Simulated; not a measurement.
# LuAg2: a trial structure relaxed

Where does this trial cell of LuAg2 go when cell and atoms are let free?

Method: DFT PBE, scalar-relativistic, plane waves, PAW.

**1. The structure to begin with**

The structure is tetragonal, space group P4/nmm (No. 129). Conventional cell: a = 4.419 Å, b = 4.419 Å, c = 6.386 Å, α = 90.00°, β = 90.00°, γ = 90.00°. Around Lu (site symmetry -4m2) lie 4 Ag at 2.70 Å. Ag (site symmetry -4m2) is surrounded by 8 Ag at 2.76 to 3.12 Å. Ag (site symmetry 4mm) has 4 Lu at 2.70 Å and 4 Ag at 2.76 Å in its first shell of neighbours.

Coordinates:

```
CELL_PARAMETERS angstrom
4.41908 0.00000 0.00000
0.00000 4.41908 0.00000
0.00000 0.00000 6.38647
ATOMIC_POSITIONS crystal
Lu 0.00000 0.00000 0.50000
Lu 0.50000 0.50000 0.50000
Ag 0.00000 0.00000 0.00000
Ag 0.50000 0.50000 0.00000
Ag 0.50000 0.00000 0.74231
Ag 0.00000 0.50000 0.25769
```

The cell is invented: random cell by space group and Wyckoff sites (P4/nmm, No. 129). Its size is a rough estimate.

**2. The guess as it stands, on a coarse mesh**

The input, input.yaml:

```yaml
crystal:
  lattice:
    - [4.41908158, 0.0, 0.0]
    - [0.0, 4.41908158, 0.0]
    - [0.0, 0.0, 6.38647368]
  atoms:
    - { symbol: Lu, position: [0.0, 0.0, 0.5] }
    - { symbol: Lu, position: [0.5, 0.5, 0.5] }
    - { symbol: Ag, position: [0.0, 0.0, 0.0] }
    - { symbol: Ag, position: [0.5, 0.5, 0.0] }
    - { symbol: Ag, position: [0.5, 0.0, 0.74231164] }
    - { symbol: Ag, position: [0.0, 0.5, 0.25768836] }
basis:
  ecutwfc: 420
kpoints:
  mp_grid: { grid: [4, 4, 4] }
hamiltonian:
  xc: pbe
scf:
  occupations: { method: gaussian, width: 0.1 }
  lower_state_search: "off"
output:
  forces: true
  stress: true
  eigenvalues: true
```

The run is started by

```bash
$ dft run input.yaml --threads 1 --pin off --max-ram 2560MiB --backend cpu --events-out ev --progress --plain --runs-dir out
```

The session goes on with these runs: a loose first relaxation; final relaxation.

Before running it: what results should come out? Wanted: conventional cell; volume; energy over the elements; gap on the mesh.

The runs gave:

| quantity | value |
| --- | --- |
| symmetry at the end (tolerance 0.05 Å) | space group P4/nmm (No. 129) |
| conventional cell | a = 5.009 Å, b = 5.009 Å, c = 5.898 Å, α = 90.00°, β = 90.00°, γ = 90.00° |
| volume | 24.66 Å³/atom |
| energy over the elements | +0.08 eV/atom |
| gap on the mesh | none (metal) |

In words: The space group P4/nmm (No. 129) is kept, and the volume per atom grows by 18.6 % from the first guess. With a positive formation energy it can't be a ground state. No finished test with a distortion of lower symmetry is shown, so the end may be a saddle point. The runs treat Lu without spin-orbit coupling.

Wall-clock times with 6 atoms in the input, where recorded: PBE single point, 24 s; PBE cell relaxation (2 runs), 5.4 to 6.8 min each. They ran on one thread of Intel Xeon at 2.5 GHz (Skylake/Cascade Lake). This isn't a like-for-like benchmark. The hosts were shared with other jobs. The program was a development build.
